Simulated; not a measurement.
# HfHg3: one candidate structure

Aim: relax HfHg3 from this start, A15 type (Pm-3n, No. 223), and see where it ends.

Computed with an electronic-structure code (DFT PBE, scalar-relativistic, plane waves, PAW, unless a step's input says otherwise).

### 1 The starting structure

The structure is cubic, space group Pm-3n (No. 223). The conventional cell has a = 5.813 Å, b = 5.813 Å, c = 5.813 Å, α = 90.00°, β = 90.00°, γ = 90.00°. Hf (site symmetry m-3) has 12 Hg at 3.25 Å as nearest neighbours. Around Hg (site symmetry -4m2) lie 2 Hg at 2.91 Å and 4 Hf at 3.25 Å.

Structure file:

```
CELL_PARAMETERS angstrom
5.81326 0.00000 0.00000
0.00000 5.81326 0.00000
0.00000 0.00000 5.81326
ATOMIC_POSITIONS crystal
Hf 0.00000 0.00000 0.00000
Hf 0.50000 0.50000 0.50000
Hg 0.00000 0.50000 0.25000
Hg 0.00000 0.50000 0.75000
Hg 0.25000 0.00000 0.50000
Hg 0.75000 0.00000 0.50000
Hg 0.50000 0.75000 0.00000
Hg 0.50000 0.25000 0.00000
```

### 2 A first look at the start

input.yaml

```yaml
crystal:
  lattice:
    - [5.8132585424, 0.0, 0.0]
    - [0.0, 5.8132585424, 0.0]
    - [0.0, 0.0, 5.8132585424]
  atoms:
    - { symbol: Hf, position: [0.0, 0.0, 0.0] }
    - { symbol: Hf, position: [0.5, 0.5, 0.5] }
    - { symbol: Hg, position: [0.0, 0.5, 0.25] }
    - { symbol: Hg, position: [0.0, 0.5, 0.75] }
    - { symbol: Hg, position: [0.25, 0.0, 0.5] }
    - { symbol: Hg, position: [0.75, 0.0, 0.5] }
    - { symbol: Hg, position: [0.5, 0.75, 0.0] }
    - { symbol: Hg, position: [0.5, 0.25, 0.0] }
basis:
  ecutwfc: 420
kpoints:
  mp_grid: { grid: [4, 4, 4] }
hamiltonian:
  xc: pbe
scf:
  occupations: { method: gaussian, width: 0.1 }
  lower_state_search: "off"
output:
  forces: true
  stress: true
  eigenvalues: true
```

Run with:

```
> dft run input.yaml --threads 1 --pin off --max-ram 2560MiB --backend cpu --events-out ev --progress --plain --runs-dir out
```

What it wrote (excerpt; [...] marks lines left out):

```text
[...]
SCF converged after 8 iterations
Free energy (F): -114321.233543 eV
[...]
E sigma→0 (E₀):  -114321.224431 eV
Entropy (-TS):   -0.018224 eV (-2.278 meV/atom)
Fermi energy:    15.546672 eV
[...]
--- Forces (eV/Å), atoms counted from 1 ---
  atom   1  Hf     0.00000000     0.00000000     0.00000000
  atom   2  Hf     0.00000000     0.00000000     0.00000000
  atom   3  Hg     0.00000000    -0.00000000    -0.00000000
  atom   4  Hg     0.00000000    -0.00000000    -0.00000000
  atom   5  Hg    -0.00000000     0.00000000     0.00000000
  atom   6  Hg    -0.00000000    -0.00000000     0.00000000
  atom   7  Hg    -0.00000000    -0.00000000     0.00000000
  atom   8  Hg     0.00000000    -0.00000000     0.00000000
[...]
--- Stress (GPa, compression-positive) ---
       -4.025880       0.000000       0.000000
        0.000000      -4.025880       0.000000
        0.000000       0.000000      -4.025880
  P = ⅓ Tr σ = -4.0259 GPa (-40.259 kbar)
--- Band table (eV; the first three rows and the last of 10) ---
[...]
```

It took 21 s on 1 thread of AMD EPYC 7R43 (Zen 3), shared host; peak memory 0.59 GiB.

The probe gives pressure -4.0 GPa, largest force 0.00 eV/Å, gap on this mesh none (metal). With stress or forces this large, a rough relaxation on a coarse mesh goes ahead of the careful one.

(Continued in part 2 of 3.)
